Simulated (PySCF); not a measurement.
**C4H10O3Si: runs on many settings**

Which settings matter for C4H10O3Si (`CO[SiH2]OCC(C)=O`), and how do bad ones show?

The runs use PySCF 2.14.0, with density-fitted response routines of our own; the level of theory stands in each step. All values are computed, except where a source is named. Atoms count from 0, in the outputs and in this text.

## Step 1: Starting geometry

18 atoms, charge 0, multiplicity 1; geometry from: GFN2-xTB.

Bonds of the start (Å): C0–O1 1.39, O1–Si2 1.62, Si2–O3 1.63, O3–C4 1.38, C4–C5 1.52, C5–C6 1.51, C5–O7 1.20, C0–H8 1.10, C0–H9 1.10, C0–H10 1.10, Si2–H11 1.46, Si2–H12 1.46, C4–H13 1.10, C4–H14 1.10, C6–H15 1.09, C6–H16 1.09, C6–H17 1.09.

## Step 2: Nuclear shieldings: KT2/pcSseg-1

What the job is given:

```
{"job": {"kind": "nmr", "xc": "KT2", "basis": "pcSseg-1", "pop": true}, "charge": 0, "multiplicity": 1}
C      2.645396     1.176491    -0.179494
O      1.772815     0.164560     0.213691
Si     1.405964    -1.199238    -0.589945
O      0.021467    -1.763811     0.050513
C     -1.165458    -1.097042     0.293043
C     -1.397676     0.103151    -0.606566
C     -2.716756     0.802262    -0.408939
O     -0.580784     0.454611    -1.416959
H      2.211207     1.741783    -1.012314
H      3.614184     0.763418    -0.491489
H      2.793966     1.845995     0.674193
H      2.278939    -2.285530    -0.156645
H      1.430843    -1.049599    -2.039654
H     -1.998699    -1.805338     0.158766
H     -1.183449    -0.742005     1.337654
H     -2.897410     0.987525     0.647047
H     -3.517896     0.169821    -0.788703
H     -2.725412     1.739264    -0.960615
```

Method: GIAO KT2/pcSseg-1 NMR shielding, non-relativistic, gas phase.

The run is started by

```bash
$ OMP_NUM_THREADS=1 python probes_run.py task.json out
```

The driver reads the jobs from task.json and runs them one after another.

Standard output:

```text
coarse grid: 15432 points
cycle   1  E = -681.6385887200  dE =  1.156e+00  |g| = 1.339e+00  |ddm| = 3.747e+00
cycle   2  E = -680.0224930394  dE =  1.616e+00  |g| = 3.044e+00  |ddm| = 5.152e+00
cycle   3  E = -681.9363830205  dE = -1.914e+00  |g| = 4.208e-01  |ddm| = 4.444e+00
cycle   4  E = -681.9622769709  dE = -2.589e-02  |g| = 2.726e-01  |ddm| = 5.626e-01
cycle   5  E = -681.9757243631  dE = -1.345e-02  |g| = 7.290e-02  |ddm| = 2.666e-01
cycle   6  E = -681.9768067739  dE = -1.082e-03  |g| = 1.660e-02  |ddm| = 7.373e-02
cycle   7  E = -681.9768670126  dE = -6.024e-05  |g| = 4.443e-03  |ddm| = 1.641e-02
cycle   8  E = -681.9768696924  dE = -2.680e-06  |g| = 2.378e-03  |ddm| = 4.841e-03
final grid: 144104 points
cycle   9  E = -682.1166789423  dE = -2.682e-04  |g| = 2.078e-02  |ddm| = 4.860e-02
cycle  10  E = -682.1165643447  dE =  1.146e-04  |g| = 3.097e-02  |ddm| = 4.280e-02
cycle  11  E = -682.1167493314  dE = -1.850e-04  |g| = 5.265e-03  |ddm| = 3.010e-02
cycle  12  E = -682.1167540219  dE = -4.690e-06  |g| = 1.363e-03  |ddm| = 5.299e-03
cycle  13  E = -682.1167544636  dE = -4.417e-07  |g| = 2.123e-04  |ddm| = 1.342e-03
cycle  14  E = -682.1167544666  dE = -3.026e-09  |g| = 1.699e-04  |ddm| = 2.945e-04
cycle  15  E = -682.1167544720  dE = -5.346e-09  |g| = 3.254e-05  |ddm| = 1.574e-04
cycle  16  E = -682.1167544722  dE = -2.233e-10  |g| = 1.121e-05  |ddm| = 3.997e-05
converged SCF energy = -682.1167544722

GIAO shielding tensors (ppm)
atom      isotropic    diamagn.    paramagn.     s11        s22        s33       span
  0 C      133.571     242.112    -108.541    105.808    111.672    183.233     77.425
  1 O      314.662     403.084     -88.421    263.104    333.490    347.392     84.288
  2 Si     391.354     884.865    -493.511    361.455    378.922    433.685     72.230
  3 O      286.391     396.577    -110.187    230.827    289.985    338.359    107.532
  4 C      112.498     252.773    -140.275     86.253     94.813    156.428     70.175
  5 C      -16.430     255.312    -271.741    -91.188    -50.020     91.920    183.107
  6 C      160.615     253.925     -93.310    141.746    146.827    193.272     51.525
  7 O     -256.608     408.010    -664.618   -749.681   -361.798    341.655   1091.336
  8 H       27.510      30.179      -2.669     23.052     26.152     33.327     10.275
  9 H       27.726      26.801       0.924     23.436     25.268     34.473     11.038
 10 H       27.788      28.837      -1.049     23.771     25.562     34.033     10.262
 11 H       26.754      30.113      -3.359     23.028     24.657     32.577      9.549
 12 H       25.763      31.251      -5.488     22.746     24.284     30.260      7.514
 13 H       26.761      30.015      -3.255     22.074     26.419     31.789      9.715
 14 H       26.605      32.733      -6.128     22.433     25.379     32.004      9.571
 15 H       29.462      30.707      -1.245     26.244     29.294     32.848      6.604
 16 H       29.543      28.056       1.487     26.295     28.384     33.949      7.654
 17 H       29.699      29.567       0.132     26.454     28.093     34.550      8.095
```

Wall time 95 s (1 thread of Intel Xeon Platinum 8259CL at 2.50GHz, shared host); peak memory 0.72 GiB.

Shifts follow as δ = σ(reference) − σ, with reference shieldings (ppm) from runs at the same level and on the same kind of geometry: 1H TMS 31.62, 13C TMS 185.6, 29Si TMS 357.4, 17O H2O 332.3. The references are single molecules in the gas phase, so shifts against H2O, NH3, PH3, H3PO4 or CFCl3 are not on the usual liquid scales and can be off by tens of ppm. Atoms listed in one row are averaged.

| atoms | environment | σ (ppm) | δ (ppm) |
| --- | --- | --- | --- |
| C5 | ketone carbonyl carbon | -16.4 | 202.0 |
| C4 | sp3 CH2 bonded to O, α to a carbonyl | 112.5 | 73.1 |
| C0 | methyl carbon bonded to O | 133.6 | 52.0 |
| C6 | methyl carbon α to a carbonyl | 160.6 | 25.0 |
| H11, H12 | hydrogen on a silicon bonded to 2 O | 26.26 | 5.36 |
| H13, H14 | hydrogen on an sp3 CH2 bonded to O, α to a carbonyl | 26.68 | 4.94 |
| H8, H9, H10 | hydrogen on a methyl carbon bonded to O | 27.67 | 3.95 |
| H15, H16, H17 | hydrogen on a methyl carbon α to a carbonyl | 29.57 | 2.06 |
| O7 | ketone oxygen | -256.6 | 588.9 |
| O3 | oxygen bonded to C, Si | 286.4 | 45.9 |
| O1 | oxygen bonded to C, Si | 314.7 | 17.7 |
| Si2 | silicon bonded to 2 O, 2 H | 391.4 | -33.9 |

The run also stored atomic charges by several schemes (e):

| atoms | Mulliken | IAO | Hirshfeld | ESP fit |
| --- | --- | --- | --- | --- |
| C0 | 0.01 | -0.19 | -0.02 | -0.22 |
| O1 | -0.61 | -0.64 | -0.22 | -0.30 |
| Si2 | 0.86 | 1.15 | 0.38 | 0.62 |
| O3 | -0.58 | -0.61 | -0.21 | -0.39 |
| C4 | 0.16 | -0.09 | 0.01 | -0.07 |
| C5 | 0.02 | 0.37 | 0.16 | 0.65 |
| C6 | -0.18 | -0.47 | -0.10 | -0.64 |
| O7 | -0.33 | -0.38 | -0.17 | -0.44 |

Mayer bond orders: C0–O1 0.93, O1–Si2 0.97, Si2–O3 0.98, O3–C4 0.95, C4–C5 0.95, C5–C6 1.01, C5–O7 1.99.

Orbitals, density, ELF and potential are computed afterwards from the orbital file.

Frontier orbitals at KT2/pcSseg-1, with the share of their density that lies nearest to each atom:

| orbital | energy (eV) | lies on |
| --- | --- | --- |
| HOMO | -6.10 | O7 40 %; O3 12 %; H12 11 % |
| LUMO | -1.81 | C5 46 %; O7 31 % |

ELF in a plane through or near 7 of the atoms.

Values, 10 rows by 14 columns:
```
0.00 0.00 0.00 0.00 0.00 0.00 0.00 0.00 0.00 0.00 0.00 0.00 0.00 0.00
0.00 0.00 0.00 0.00 0.00 0.00 0.00 0.00 0.00 0.00 0.00 0.00 0.00 0.00
0.00 0.00 0.00 0.01 0.05 0.05 0.00 0.00 0.00 0.11 0.18 0.01 0.00 0.00
0.00 0.00 0.05 0.16 0.72 0.46 0.00 0.04 0.02 0.47 0.60 0.07 0.01 0.00
0.00 0.01 0.99 0.99 0.22 0.61 0.18 0.29 0.54 0.79 0.53 0.45 0.04 0.00
0.00 0.00 0.63 0.26 0.36 0.83 0.28 0.07 0.93 0.35 0.27 0.58 0.03 0.00
0.00 0.00 0.00 0.02 0.36 0.07 0.56 0.76 0.20 0.95 0.27 0.00 0.00 0.00
0.00 0.00 0.00 0.87 1.00 0.95 0.39 0.88 0.10 0.99 0.81 0.00 0.00 0.00
0.00 0.00 0.00 0.27 0.98 0.73 0.02 0.27 0.00 0.03 0.00 0.00 0.00 0.00
0.00 0.00 0.00 0.00 0.00 0.00 0.00 0.00 0.00 0.00 0.00 0.00 0.00 0.00
```
The map spans 12.5 Å across and 9.9 Å up, centred on the molecule. Atoms in the plane (x, y in Å): C0 (-2.7, 1.1), O3 (0.0, -1.8), C4 (1.2, -1.1), C6 (2.7, 0.9), H9 (-3.6, 0.7), H11 (-2.2, -2.4), H13 (2.1, -1.8).

log10 of the density (e/Å³) in the same plane.

Ten even steps from '0' (-4.0) to '9' (0.9):
```
0000000000000000000000000000
0000000000000000000000000000
0000000000000000000000000000
0000011222210000012222100000
0000123344321001223443210000
0001234566532122345655421000
0012456777643334456776432000
0014567898654455567887543100
0024678888876566778987643100
0024577779986567888777653100
0013455678986667887665542000
0002334567877678887554432000
0000123567778898988653210000
0000134577778998788653100000
0000134678767887667543100000
0000124566655665444431000000
0000123455444444333210000000
0000012233322221000000000000
0000000122110000000000000000
0000000000000000000000000000
```
The map spans 12.5 Å across and 9.9 Å up, centred on the molecule. Atoms in the plane (x, y in Å): C0 (-2.7, 1.1), O3 (0.0, -1.8), C4 (1.2, -1.1), C6 (2.7, 0.9), H9 (-3.6, 0.7), H11 (-2.2, -2.4), H13 (2.1, -1.8).

On the surface of density 0.002 e/bohr³ the electrostatic potential runs from -1.29 V near O3 to 1.23 V near H15.

## Step 3: NMR shieldings: CAM-B3LYP/pcSseg-1

The job, as its differences from that of step 2:

```diff
@@ -1,2 +1,2 @@
-{"job": {"kind": "nmr", "xc": "KT2", "basis": "pcSseg-1", "pop": true}, "charge": 0, "multiplicity": 1}
+{"job": {"kind": "nmr", "xc": "CAM-B3LYP", "basis": "pcSseg-1", "pop": true, "scf": {"diis": false, "max_cycle": 67}}, "charge": 2, "multiplicity": 1}
 C      2.645396     1.176491    -0.179494
```

Level: GIAO CAM-B3LYP/pcSseg-1 NMR shielding, non-relativistic, gas phase.

Standard output:

```text
final grid: 144104 points
cycle   1  E = -672.1582697733  dE =  2.377e+00  |g| = 1.231e+00  |ddm| = 3.641e+00
cycle   2  E = -667.4013671116  dE =  4.757e+00  |g| = 3.577e+00  |ddm| = 3.152e+00
cycle   3  E = -605.7073533916  dE =  6.169e+01  |g| = 1.139e+01  |ddm| = 1.289e+01
cycle   4  E = -379.1433381451  dE =  2.266e+02  |g| = 2.280e+01  |ddm| = 3.099e+01
cycle   5  E = -359.6271092488  dE =  1.952e+01  |g| = 2.567e+01  |ddm| = 3.829e+01
cycle   6  E = -162.1222809981  dE =  1.975e+02  |g| = 2.782e+01  |ddm| = 3.286e+01
cycle   7  E = -347.5062428030  dE = -1.854e+02  |g| = 2.873e+01  |ddm| = 3.342e+01
cycle   8  E = -161.1494839728  dE =  1.864e+02  |g| = 2.793e+01  |ddm| = 3.336e+01
cycle   9  E = -347.8206847335  dE = -1.867e+02  |g| = 2.878e+01  |ddm| = 3.332e+01
cycle  10  E = -160.8499774784  dE =  1.870e+02  |g| = 2.797e+01  |ddm| = 3.331e+01
[... 47 cycles left out ...]
cycle  58  E = -160.6298175293  dE =  1.874e+02  |g| = 2.800e+01  |ddm| = 3.327e+01
cycle  59  E = -348.0324480603  dE = -1.874e+02  |g| = 2.880e+01  |ddm| = 3.327e+01
cycle  60  E = -160.6298175277  dE =  1.874e+02  |g| = 2.800e+01  |ddm| = 3.327e+01
cycle  61  E = -348.0324480610  dE = -1.874e+02  |g| = 2.880e+01  |ddm| = 3.327e+01
cycle  62  E = -160.6298175270  dE =  1.874e+02  |g| = 2.800e+01  |ddm| = 3.327e+01
cycle  63  E = -348.0324480614  dE = -1.874e+02  |g| = 2.880e+01  |ddm| = 3.327e+01
cycle  64  E = -160.6298175266  dE =  1.874e+02  |g| = 2.800e+01  |ddm| = 3.327e+01
cycle  65  E = -348.0324480615  dE = -1.874e+02  |g| = 2.880e+01  |ddm| = 3.327e+01
cycle  66  E = -160.6298175265  dE =  1.874e+02  |g| = 2.800e+01  |ddm| = 3.327e+01
cycle  67  E = -348.0324480616  dE = -1.874e+02  |g| = 2.880e+01  |ddm| = 3.327e+01
SCF not converged, last energy = -348.0324480616
```

It took 2.3 min on 1 thread of Intel Xeon Platinum 8259CL at 2.50GHz, shared host; peak memory 0.93 GiB.

**What went wrong.** The SCF swings between two densities 187.40 Eh apart: plain iteration without DIIS overshoots. Besides, the charge was set to +2 in this input. The remedy is to turn DIIS on, and undo the other change. Numbers printed on the way are no properties of the molecule.

## Step 4: J couplings: KT3/def2-SVP

What the job is given:

```
{"job": {"kind": "j", "xc": "KT3", "basis": "def2-SVP", "scf": {"aux": "cc-pvdz-ri", "max_cycle": 96}}, "charge": 0, "multiplicity": 1}
C      2.116317     0.941193    -0.143595
O      1.418252     0.131648     0.170953
Si     1.124771    -0.959390    -0.471956
O      0.017174    -1.411049     0.040410
C     -0.932366    -0.877634     0.234434
C     -1.118141     0.082521    -0.485253
C     -2.173405     0.641810    -0.327151
O     -0.464627     0.363689    -1.133567
H      1.768966     1.393426    -0.809851
H      2.891347     0.610734    -0.393191
H      2.235173     1.476796     0.539354
H      1.823151    -1.828424    -0.125316
H      1.144674    -0.839679    -1.631723
H     -1.598959    -1.444270     0.127013
H     -0.946759    -0.593604     1.070123
H     -2.317928     0.790020     0.517638
H     -2.814317     0.135857    -0.630962
H     -2.180330     1.391411    -0.768492
```

With the program's defaults for keys left out, this is: KT3/def2-SVP indirect spin-spin coupling, non-relativistic, gas phase.

Standard output:

```text
final grid: 144104 points
cycle   1  E = -679.1416433290  dE =  6.631e+00  |g| = 1.558e+00  |ddm| = 6.171e+00
cycle   2  E = -678.4317887795  dE =  7.099e-01  |g| = 2.421e+00  |ddm| = 2.586e+01
cycle   3  E = -679.6173379917  dE = -1.186e+00  |g| = 2.950e-01  |ddm| = 2.490e+01
cycle   4  E = -679.6315303341  dE = -1.419e-02  |g| = 1.510e-01  |ddm| = 1.266e+00
cycle   5  E = -679.6354602535  dE = -3.930e-03  |g| = 4.990e-02  |ddm| = 3.653e-01
cycle   6  E = -679.6358946683  dE = -4.344e-04  |g| = 8.170e-03  |ddm| = 1.082e-01
cycle   7  E = -679.6359088209  dE = -1.415e-05  |g| = 1.589e-03  |ddm| = 3.059e-02
cycle   8  E = -679.6359092859  dE = -4.650e-07  |g| = 5.287e-04  |ddm| = 4.461e-03
cycle   9  E = -679.6359093401  dE = -5.415e-08  |g| = 1.232e-04  |ddm| = 1.803e-03
cycle  10  E = -679.6359093433  dE = -3.155e-09  |g| = 3.472e-05  |ddm| = 3.522e-04
cycle  11  E = -679.6359093434  dE = -1.955e-10  |g| = 1.477e-05  |ddm| = 7.087e-05
converged SCF energy = -679.6359093434

Indirect spin-spin couplings (Hz)
  i      j    bonds     total        FC       PSO       DSO        SD
  0 C    1 O    1    -51.345   -50.436    -0.598    -0.311         -
  0 C    2 Si   2     -8.158    -8.284     0.065     0.095    -0.035
  0 C    3 O    3     -2.177    -2.337     0.031     0.129         -
  0 C    7 O    6     -0.389    -0.334    -0.024    -0.031         -
  0 C    8 H    1    175.645   173.595    -0.560     2.610         -
  0 C    9 H    1    178.155   176.017    -0.418     2.556         -
  0 C   10 H    1    180.311   178.257    -0.439     2.493         -
  0 C   11 H    3     -1.123    -0.754     0.266    -0.635         -
  0 C   12 H    3      4.100     4.109     0.051    -0.060         -
  0 C   13 H    5     -0.456    -0.183     0.493    -0.766         -
  0 C   14 H    5     -0.244    -0.106     0.225    -0.364         -
  1 O    2 Si   1     64.186    70.177    -6.427     0.187     0.249
  1 O    4 C    3     -0.025    -0.003     0.005    -0.027         -
  1 O    5 C    4      0.505     0.548     0.006    -0.048         -
  1 O    6 C    5     -0.845    -0.845    -0.025     0.025         -
  1 O    8 H    2      0.273     1.703    -1.468     0.038         -
  1 O    9 H    2     -0.750     0.642    -1.495     0.102         -
  1 O   10 H    2      1.848     2.856    -1.020     0.012         -
  1 O   11 H    2     -8.602    -9.126     0.244     0.280         -
  1 O   12 H    2     -3.058    -3.534     0.106     0.371         -
  1 O   14 H    4     -0.222    -0.182     0.217    -0.256         -
  1 O   15 H    6     -0.195    -0.188    -0.014     0.007         -
  2 Si   3 O    1     67.278    72.672    -5.954     0.193     0.367
  2 Si   4 C    2     -1.870    -2.180     0.235     0.079    -0.003
  2 Si   5 C    3     -4.038    -4.172     0.096    -0.020     0.058
  2 Si   7 O    4      3.536     3.308    -0.006     0.084     0.149
  2 Si   8 H    3     -2.216    -2.333    -0.002     0.148    -0.029
  2 Si   9 H    3     -6.236    -6.306     0.171    -0.011    -0.089
  2 Si  10 H    3    -12.654   -12.538    -0.765     0.780    -0.131
  2 Si  11 H    1   -121.971  -123.720     4.425    -1.445    -1.230
  2 Si  12 H    1   -149.377  -150.567     4.038    -1.517    -1.331
  2 Si  13 H    3     -5.674    -5.586    -0.672     0.719    -0.136
  2 Si  14 H    3     -0.210    -0.394    -0.216     0.410    -0.010
  2 Si  17 H    5      0.202     0.079    -0.262     0.378     0.007
  3 O    4 C    1    -54.201   -53.937     0.131    -0.394         -
  3 O    5 C    2     -0.688    -1.170     0.558    -0.076         -
  3 O    6 C    3     -0.362    -0.544     0.109     0.074         -
  3 O    9 H    4      0.426     0.154    -0.188     0.459         -
  3 O   10 H    4      0.156    -0.001    -0.213     0.369         -
  3 O   11 H    2    -10.748   -11.058     0.403    -0.092         -
  3 O   12 H    2     -1.023    -1.669     0.269     0.376         -
  3 O   13 H    2      1.680     2.679    -0.911    -0.088         -
  3 O   14 H    2      0.715     2.025    -1.228    -0.082         -
  3 O   15 H    4     -0.719    -0.848    -0.101     0.230         -
  3 O   16 H    4     -0.435    -0.557    -0.097     0.219         -
  3 O   17 H    4     -2.081    -2.225    -0.230     0.375         -
  4 C    5 C    1    118.722   120.640    -2.743     0.825         -
  4 C    6 C    2     33.475    33.627    -0.229     0.077         -
  4 C    7 O    2     -2.780    -4.169     1.368     0.021         -
  4 C   11 H    3      0.285     0.863     0.457    -1.034         -
  4 C   12 H    3     -1.784    -1.383     0.176    -0.576         -
  4 C   13 H    1    168.328   165.588    -0.695     3.435         -
  4 C   14 H    1    161.477   158.730    -0.763     3.510         -
  4 C   15 H    3      4.357     4.071    -0.170     0.456         -
  4 C   16 H    3      1.815     1.666    -0.035     0.185         -
  4 C   17 H    3      5.232     5.452     0.538    -0.758         -
  5 C    6 C    1    124.266   126.060    -2.441     0.648         -
  5 C    7 O    1    -78.355   -93.181    15.129    -0.303         -
  5 C   11 H    4     -0.185     0.517     0.222    -0.925         -
  5 C   12 H    4      0.191     0.488    -0.093    -0.203         -
  5 C   13 H    2     -4.564    -4.398    -0.704     0.538         -
  5 C   14 H    2     -4.233    -4.173    -0.691     0.631         -
  5 C   15 H    2     -6.296    -5.946    -0.650     0.300         -
  5 C   16 H    2     -6.687    -6.644    -0.381     0.338         -
  5 C   17 H    2     -6.853    -6.204    -0.803     0.154         -
  6 C    7 O    2    -12.596   -13.896     1.230     0.070         -
  6 C   11 H    5      0.407     0.744     0.369    -0.706         -
  6 C   12 H    5      0.317     0.441     0.339    -0.463         -
  6 C   13 H    3      2.116     1.981    -0.026     0.161         -
  6 C   14 H    3      1.542     1.415    -0.014     0.140         -
  6 C   15 H    1    162.125   158.738     1.113     2.274         -
  6 C   16 H    1    159.453   155.918     1.273     2.262         -
  6 C   17 H    1    175.320   172.357     0.709     2.254         -
  7 O    8 H    7     -0.164     0.030     0.306    -0.500         -
  7 O   11 H    5     -1.149    -1.613    -0.064     0.528         -
  7 O   12 H    5     -9.292    -9.509     0.821    -0.605         -
  7 O   13 H    3     -3.082    -3.960     0.377     0.501         -
  7 O   14 H    3     -3.166    -4.018     0.393     0.460         -
  7 O   15 H    3     -5.590    -6.658     0.510     0.558         -
  7 O   16 H    3     -3.656    -4.357     0.263     0.439         -
  7 O   17 H    3     -9.423   -10.018     0.643    -0.047         -
  8 H    9 H    2    -11.144   -10.680     3.434    -3.897         -
  8 H   10 H    2    -10.931   -10.250     3.472    -4.153         -
  8 H   11 H    4     -2.234    -0.247     1.562    -3.550         -
  8 H   12 H    4      0.565    -0.247    -1.075     1.886         -
  8 H   13 H    6     -0.888    -0.026     1.565    -2.426         -
  8 H   14 H    6     -0.263     0.217     0.775    -1.255         -
  8 H   15 H    8     -0.218    -0.020     0.368    -0.566         -
  8 H   16 H    8     -0.424    -0.007     0.940    -1.357         -
  9 H   10 H    2    -10.246    -9.558     3.601    -4.290         -
  9 H   11 H    4     -0.159    -0.101    -0.467     0.409         -
  9 H   12 H    4      1.335     1.170    -0.418     0.583         -
  9 H   13 H    6     -0.964     0.076     1.762    -2.801         -
  9 H   14 H    6     -0.756     0.031     1.376    -2.163         -
  9 H   15 H    8     -0.514     0.010     1.159    -1.683         -
  9 H   16 H    8     -0.623     0.004     1.363    -1.990         -
  9 H   17 H    8     -0.450    -0.003     1.036    -1.483         -
 10 H   11 H    4     -1.268    -0.068     1.617    -2.818         -
 10 H   12 H    4     -1.605    -0.322     2.094    -3.378         -
 10 H   13 H    6     -0.768     0.019     1.632    -2.418         -
 10 H   14 H    6     -0.168    -0.016     0.181    -0.332         -
 10 H   16 H    8     -0.474     0.002     1.166    -1.642         -
 10 H   17 H    8     -0.164    -0.005     0.353    -0.512         -
 11 H   12 H    2      6.963    10.901    -0.228    -3.710         -
 11 H   13 H    4     -1.530    -0.234     1.790    -3.086         -
 11 H   14 H    4     -1.422    -0.045     1.264    -2.640         -
 11 H   15 H    6     -1.057     0.051     1.180    -2.288         -
 11 H   16 H    6     -1.139    -0.036     1.232    -2.335         -
 11 H   17 H    6     -1.357    -0.073     1.361    -2.645         -
 12 H   13 H    4     -0.963     0.138     1.270    -2.371         -
 12 H   14 H    4     -0.796     1.312     1.913    -4.021         -
 12 H   15 H    6     -0.869    -0.048     1.424    -2.244         -
 12 H   16 H    6     -0.445    -0.024     0.947    -1.369         -
 12 H   17 H    6     -0.280     0.044     1.008    -1.331         -
 13 H   14 H    2    -19.047   -18.993     2.345    -2.399         -
 13 H   16 H    4      5.472     4.568    -1.886     2.790         -
 13 H   17 H    4      1.077     1.864     2.470    -3.258         -
 14 H   15 H    4      4.865     3.673    -2.527     3.719         -
 14 H   16 H    4      1.681     1.872     1.260    -1.450         -
 14 H   17 H    4     -0.905    -0.276     2.042    -2.671         -
 15 H   16 H    2    -15.602   -15.345     4.147    -4.404         -
 15 H   17 H    2    -10.294    -9.804     4.212    -4.703         -
 16 H   17 H    2    -13.032   -12.701     4.094    -4.426         -
```

Wall time 38 s (1 thread of Intel Xeon Platinum 8259CL at 2.50GHz, shared host); peak memory 0.54 GiB.

It converged, yet the result is unsound: all coordinates were scaled by 0.8; the fitting basis cc-pvdz-ri is not made for Coulomb and exchange fitting here. Its HOMO lies at -5.04 eV, against -6.10 eV in step 2 (KT2/pcSseg-1), a different level, so the two don't compare directly.

(Part 1 of 2 ends here.)
